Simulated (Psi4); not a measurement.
# BHLYP/def2-SVP run of Si2H2OF2 (SMILES F[Si]1(F)O[SiH2]1), part 2 of 2

Psi4 1.11. The steps go on from the part before.

## 3. The doublet cation: a single-point energy at UBHLYP/def2-SVP

Input file input.json:

```json
{
  "schema_name": "qcschema_input",
  "schema_version": 1,
  "molecule": {
    "schema_name": "qcschema_molecule",
    "schema_version": 2,
    "symbols": ["F", "Si", "F", "O", "Si", "H", "H"],
    "geometry": [0.80162182, -3.04642749, 3.20081811, 0.07162062, -1.938859, 0.52931229, -0.36698481, -4.32369337, -1.20772397, 2.08531278, 0.14720967, -0.60868078, -0.57598852, 2.00046408, -0.43992824, -0.3822916, 4.13623254, 1.36060281, -1.51707213, 2.8965722, -2.92057173],
    "molecular_charge": 1,
    "molecular_multiplicity": 2,
    "fix_symmetry": "c1",
    "fix_com": true,
    "fix_orientation": true
  },
  "driver": "energy",
  "model": {
    "method": "bhhlyp",
    "basis": "def2-SVP"
  },
  "keywords": {
    "reference": "uks",
    "puream": true,
    "e_convergence": 1e-09,
    "d_convergence": 1e-08,
    "scf_type": "pk",
    "dft_radial_points": 99,
    "dft_spherical_points": 590,
    "maxiter": 100,
    "scf_properties": ["QUADRUPOLE", "MULLIKEN_CHARGES", "DIPOLE"]
  }
}
```

Started as:

```bash
$ psi4 --qcschema input.json -n 1 --memory 2200MB
```

stdout:

```text
Psi4 1.11 release

   => Loading Basis Set <=

    Name: DEF2-SVP
    Role: ORBITAL
    Keyword: BASIS

         ---------------------------------------------------------
                                   SCF
                              UKS Reference
                        1 Threads,   2098 MiB Core
         ---------------------------------------------------------

  ==> Geometry <==

    Molecular point group: c1
    Full point group: C1

    Geometry (in Bohr), charge = 1, multiplicity = 2:

       Center              X                  Y                   Z               Mass
    ------------   -----------------  -----------------  -----------------  -----------------
         F            0.801621820000    -3.046427490000     3.200818110000    18.998403162730
         SI           0.071620620000    -1.938859000000     0.529312290000    27.976926534650
         F           -0.366984810000    -4.323693370000    -1.207723970000    18.998403162730
         O            2.085312780000     0.147209670000    -0.608680780000    15.994914619570
         SI          -0.575988520000     2.000464080000    -0.439928240000    27.976926534650
         H           -0.382291600000     4.136232540000     1.360602810000     1.007825032230
         H           -1.517072130000     2.896572200000    -2.920571730000     1.007825032230

  Running in c1 symmetry.

  Rotational constants: A =      0.19697  B =      0.06696  C =      0.05783 [cm^-1]
  Rotational constants: A =   5905.01868  B =   2007.26714  C =   1733.66681 [MHz]
  Nuclear repulsion =  309.676526495094549

  Charge       = 1
  Multiplicity = 2
  Electrons    = 55
  Nalpha       = 28
  Nbeta        = 27

  ==> Algorithm <==

  SCF Algorithm Type is PK.
  DIIS enabled.
  MOM disabled.
  Fractional occupation disabled.
  Guess Type is SAD.
  Energy threshold   = 1.00e-09
  Density threshold  = 1.00e-08
  Integral threshold = 1.00e-12

  ==> Primary Basis <==

  Basis Set: DEF2-SVP
    Blend: DEF2-SVP
    Number of shells: 40
    Number of basis functions: 88
    Number of Cartesian functions: 93
    Spherical Harmonics?: true
    Max angular momentum: 2

  ==> DFT Potential <==

   => LibXC <=

    Version 7.1.2

   => Composite Functional: BHANDHLYP <=

    BHandHLYP Hyb-GGA Exchange-Correlation Functional

    Defined through Gaussian implementation.

    Deriv               =              1
    GGA                 =           TRUE
    Meta                =          FALSE

    Exchange Hybrid     =           TRUE
    MP2 Hybrid          =          FALSE

   => Exchange Functionals <=

    0.5000         Becke 88

   => Exact (HF) Exchange <=

    0.5000               HF

   => Correlation Functionals <=

    1.0000   Lee, Yang & Parr

   => LibXC Density Thresholds  <==

    XC_HYB_GGA_XC_BHANDHLYP:  1.00E-15

   => Molecular Quadrature <=

    Radial Scheme          =       TREUTLER
    Pruning Scheme         =           NONE
    Nuclear Scheme         =       TREUTLER

    Blocking Scheme        =         OCTREE
    BS radius alpha        =              1
    Pruning alpha          =              1
    Radial Points          =             99
    Spherical Points       =            590
    Total Points           =         388336
    Total Blocks           =           2787
    Max Points             =            256
    Max Functions          =             85
    Weights Tolerance      =       1.00E-15

  ==> Integral Setup <==

  Using in-core PK algorithm.
   Calculation information:
      Number of atoms:                   7
      Number of AO shells:              40
      Number of primitives:             82
      Number of atomic orbitals:        93
      Number of basis functions:        88

      Integral cutoff                 1.00e-12
      Number of threads:                 1

  Performing in-core PK
  Using 15338972 doubles for integral storage.
  We computed 279104 shell quartets total.
  Whereas there are 336610 unique shell quartets.

  ==> DiskJK: Disk-Based J/K Matrices <==

    J tasked:                  Yes
    K tasked:                  Yes
    wK tasked:                  No
    Memory [MiB]:              848
    Schwarz Cutoff:          1E-12

  Cached 100.0% of DFT collocation blocks in 0.708 [GiB].

  Minimum eigenvalue in the overlap matrix is 9.0875089486E-03.
  Reciprocal condition number of the overlap matrix is 2.0244729155E-03.
    Using symmetric orthogonalization.

  ==> Pre-Iterations <==

  SCF Guess: Superposition of Atomic Densities via on-the-fly atomic UHF (no occupation information).

   -------------------------
    Irrep   Nso     Nmo
   -------------------------
     A         88      88
   -------------------------
    Total      88      88
   -------------------------

  ==> Iterations <==

                        Total Energy        Delta E     RMS |[F,P]|

   @UKS iter SAD:  -854.18721569853722   -8.54187e+02   0.00000e+00
   @UKS iter   1:  -854.18606901191026    1.14669e-03   7.23669e-03 DIIS/ADIIS
   @UKS iter   2:  -854.01555991819555    1.70509e-01   1.06230e-02 DIIS/ADIIS
   @UKS iter   3:  -854.34868412005551   -3.33124e-01   1.05350e-03 DIIS/ADIIS
   @UKS iter   4:  -854.35147044477719   -2.78632e-03   5.83296e-04 DIIS/ADIIS
   @UKS iter   5:  -854.35258634282354   -1.11590e-03   1.05114e-04 DIIS/ADIIS
   @UKS iter   6:  -854.35272139193023   -1.35049e-04   4.88306e-05 DIIS
   @UKS iter   7:  -854.35277098532902   -4.95934e-05   1.70872e-05 DIIS
   @UKS iter   8:  -854.35277651269109   -5.52736e-06   5.45424e-06 DIIS
   @UKS iter   9:  -854.35277691225087   -3.99560e-07   1.28253e-06 DIIS
   @UKS iter  10:  -854.35277693997659   -2.77257e-08   4.33862e-07 DIIS
   @UKS iter  11:  -854.35277694327510   -3.29851e-09   2.28355e-07 DIIS
   @UKS iter  12:  -854.35277694367494   -3.99837e-10   1.04843e-07 DIIS
   @UKS iter  13:  -854.35277694379920   -1.24260e-10   4.55557e-08 DIIS
   @UKS iter  14:  -854.35277694382569   -2.64890e-11   1.20175e-08 DIIS
   @UKS iter  15:  -854.35277694382819   -2.50111e-12   4.80245e-09 DIIS
  Energy and wave function converged.

  ==> Post-Iterations <==

   Electrons on quadrature grid:
      Nalpha   =   27.9999962502 ; deviation = -3.750e-06
      Nbeta    =   26.9999963366 ; deviation = -3.663e-06
      Ntotal   =   54.9999925867 ; deviation = -7.413e-06

   @Spin Contamination Metric:   6.954768731E-03
   @S^2 Expected:                7.500000000E-01
   @S^2 Observed:                7.569547687E-01
   @S   Expected:                5.000000000E-01
   @S   Observed:                5.000000000E-01

    Orbital Energies [Eh]
    ---------------------

    Alpha Occupied:

       1A    -67.515882     2A    -67.454521     3A    -25.539324
       4A    -25.539312     5A    -20.002812     6A     -5.982532
       7A     -5.932135     8A     -4.252628     9A     -4.249842
      10A     -4.249535    11A     -4.202837    12A     -4.198294
      13A     -4.194770    14A     -1.576905    15A     -1.553236
      16A     -1.435020    17A     -0.920891    18A     -0.885511
      19A     -0.824661    20A     -0.818072    21A     -0.783325
      22A     -0.771810    23A     -0.758122    24A     -0.744977
      25A     -0.742346    26A     -0.721153    27A     -0.646919
      28A     -0.625334

    Alpha Virtual:

      29A     -0.256391    30A     -0.196011    31A     -0.177483
      32A     -0.114186    33A     -0.086012    34A     -0.039429
      35A     -0.003851    36A      0.004916    37A      0.097369
      38A      0.118295    39A      0.161129    40A      0.203190
      41A      0.214292    42A      0.236744    43A      0.243702
      44A      0.258412    45A      0.324903    46A      0.330789
      47A      0.366871    48A      0.372079    49A      0.426560
      50A      0.499481    51A      0.584739    52A      0.647037
      53A      0.649772    54A      0.745316    55A      0.813009
      56A      0.889848    57A      0.897586    58A      0.994257
      59A      1.102831    60A      1.108850    61A      1.116341
      62A      1.155432    63A      1.219466    64A      1.226329
      65A      1.336755    66A      1.406463    67A      1.408132
      68A      1.427745    69A      1.560254    70A      1.626670
      71A      1.661946    72A      1.880299    73A      2.051380
      74A      2.520617    75A      2.528468    76A      2.543369
      77A      2.833949    78A      2.905454    79A      2.955149
      80A      2.960572    81A      2.972875    82A      2.974063
      83A      2.998772    84A      3.085713    85A      3.101637
      86A      3.234944    87A      3.433425    88A      3.541856

    Beta Occupied:

       1A    -67.514607     2A    -67.453434     3A    -25.537937
       4A    -25.537925     5A    -19.989280     6A     -5.980856
       7A     -5.930920     8A     -4.249781     9A     -4.248876
      10A     -4.247279    11A     -4.198930    12A     -4.196748
      13A     -4.194306    14A     -1.573167    15A     -1.549549
      16A     -1.398929    17A     -0.882079    18A     -0.872288
      19A     -0.813209    20A     -0.800114    21A     -0.774541
      22A     -0.750558    23A     -0.745314    24A     -0.740071
      25A     -0.720789    26A     -0.715920    27A     -0.638978

    Beta Virtual:

      28A     -0.412981    29A     -0.232564    30A     -0.179329
      31A     -0.160072    32A     -0.110202    33A     -0.078372
      34A     -0.025818    35A     -0.001539    36A      0.006842
      37A      0.099624    38A      0.127138    39A      0.162302
      40A      0.205600    41A      0.220531    42A      0.241450
      43A      0.250764    44A      0.271209    45A      0.332917
      46A      0.340893    47A      0.372976    48A      0.387899
      49A      0.431056    50A      0.513414    51A      0.590690
      52A      0.652650    53A      0.656245    54A      0.751365
      55A      0.815584    56A      0.896854    57A      0.935392
      58A      1.004346    59A      1.105597    60A      1.112116
      61A      1.119156    62A      1.164103    63A      1.223967
      64A      1.227062    65A      1.340730    66A      1.411387
      67A      1.412463    68A      1.431705    69A      1.561923
      70A      1.630067    71A      1.664003    72A      1.884556
      73A      2.054651    74A      2.541596    75A      2.547239
      76A      2.571320    77A      2.854996    78A      2.927938
      79A      2.956706    80A      2.962374    81A      2.976502
      82A      2.976767    83A      3.008992    84A      3.090507
      85A      3.105628    86A      3.237548    87A      3.436949
      88A      3.544018

    Final Occupation by Irrep:
              A
    DOCC [    27 ]
    SOCC [     1 ]
    NA   [    28 ]
    NB   [    27 ]

  @UKS Final Energy:  -854.35277694382819

   => Energetics <=

    Nuclear Repulsion Energy =            309.6765264950945493
    One-Electron Energy =               -1788.1112863032381028
    Two-Electron Energy =                 661.1244387443268806
    DFT Exchange-Correlation Energy =     -37.0424558800115165
    Empirical Dispersion Energy =           0.0000000000000000
    VV10 Nonlocal Energy =                  0.0000000000000000
    Total Energy =                       -854.3527769438281894

  UHF NO Occupations:
  HONO-2 :   26  A 1.9997778
  HONO-1 :   27  A 1.9970990
  HONO-0 :   28  A 1.0000000
  LUNO+0 :   29  A 0.0029010
  LUNO+1 :   30  A 0.0002222
  LUNO+2 :   31  A 0.0001250
  LUNO+3 :   32  A 0.0000711

Computation Completed

Properties will be evaluated at   0.000000,   0.000000,   0.000000 [a0]

Properties computed using the SCF density matrix

 Multipole Moments:

 ------------------------------------------------------------------------------------
     Multipole            Electronic (a.u.)      Nuclear  (a.u.)        Total (a.u.)
 ------------------------------------------------------------------------------------

 L = 1.  Multiply by 2.5417464519 to convert [e a0] to [Debye]
 Dipole X            :        -12.6435533           11.6337210           -1.0098323
 Dipole Y            :         58.3073855          -57.2581345            1.0492510
 Dipole Z            :        -12.8092722           12.7598088           -0.0494634
 Magnitude           :                                                    1.4570983

 L = 2.  Multiply by 1.3450342976 to convert [e a0^2] to [Debye ang]
 Quadrupole XX       :        -74.7520995           48.9478604          -25.8042391
 Quadrupole XY       :         28.3576157          -29.2933997           -0.9357840
 Quadrupole XZ       :        -25.3653408           24.9160565           -0.4492844
 Quadrupole YY       :       -409.7949446          386.1017495          -23.6931951
 Quadrupole YZ       :         69.8212769          -71.0003118           -1.1790349
 Quadrupole ZZ       :       -153.4223438          125.3113384          -28.1110054
 Traceless XX        :        137.9043631         -137.8391224            0.0652408
 Traceless YY        :       -197.1384820          199.3147667            2.1762848
 Traceless ZZ        :         59.2341188          -61.4756444           -2.2415255

 ------------------------------------------------------------------------------------
  Mulliken Charges: (a.u.)
   Center  Symbol    Alpha    Beta     Spin     Total
       1     F     4.64734  4.62209  0.02525 -0.26943
       2    SI     6.55298  6.28558  0.26740  1.16144
       3     F     4.64735  4.62210  0.02525 -0.26946
       4     O     4.37178  3.99622  0.37556 -0.36799
       5    SI     6.81670  6.55645  0.26025  0.62685
       6     H     0.48193  0.45878  0.02315  0.05929
       7     H     0.48192  0.45877  0.02315  0.05931

   Total alpha = 28.00000, Total beta = 27.00000, Total charge =  1.00000

	total time  =         14 seconds =       0.23 minutes

    Psi4 run time: 0:00:13.74
```

The result, in JSON:

```text
{
 "driver": "energy",
 "model": {
  "method": "bhhlyp",
  "basis": "def2-SVP"
 },
 "success": true,
 "return_result": -854.3527769438282,
 "properties": {
  "calcinfo_nbasis": 88,
  "calcinfo_nmo": 88,
  "calcinfo_nalpha": 28,
  "calcinfo_nbeta": 27,
  "calcinfo_natom": 7,
  "nuclear_repulsion_energy": 309.67652649509455,
  "return_energy": -854.3527769438282,
  "scf_one_electron_energy": -1788.111286303238,
  "scf_two_electron_energy": 661.1244387443269,
  "scf_xc_energy": -37.04245588001152,
  "scf_dipole_moment": [-1.0098323035675953, 1.0492510129353434, -0.04946335110129496],
  "scf_total_energy": -854.3527769438282,
  "scf_iterations": 15
 }
}
```

Run time: 15 s. Hardware: 1 thread of Intel Xeon 6975P-C (Granite Rapids), shared host; peak memory 1.1 GiB.

## 4. Outcome

This closing draws on all 2 parts.

At BHLYP/def2-SVP:

| quantity | value |
| --- | --- |
| singlet Si2H2OF2: total energy | -854.72074 Eh |
| singlet Si2H2OF2: dipole moment | 2.67 D |
| singlet Si2H2OF2: HOMO energy | -8.78 eV |
| singlet Si2H2OF2: LUMO energy | -0.34 eV |
| singlet Si2H2OF2: HOMO–LUMO gap | 8.45 eV |
| singlet Si2H2OF2: largest force on an atom | 0.604 eV/Å |
| doublet cation: total energy | -854.35278 Eh |
| doublet cation: HOMO energy (highest over α and β) | -17.02 eV |
| doublet cation: LUMO energy (lowest over α and β) | -11.24 eV |
| doublet cation: ⟨S²⟩ | 0.757 |
| vertical ionisation energy (to the doublet cation) | 10.013 eV |

In words: Removing an electron at fixed nuclei costs 10.01 eV (231 kcal/mol). The largest force (singlet Si2H2OF2) is 0.60 eV/Å: the shape isn't a stationary point for this species at this level. The negative HOMO energy of the first species, 8.78 eV, lies 1.23 eV below that difference.
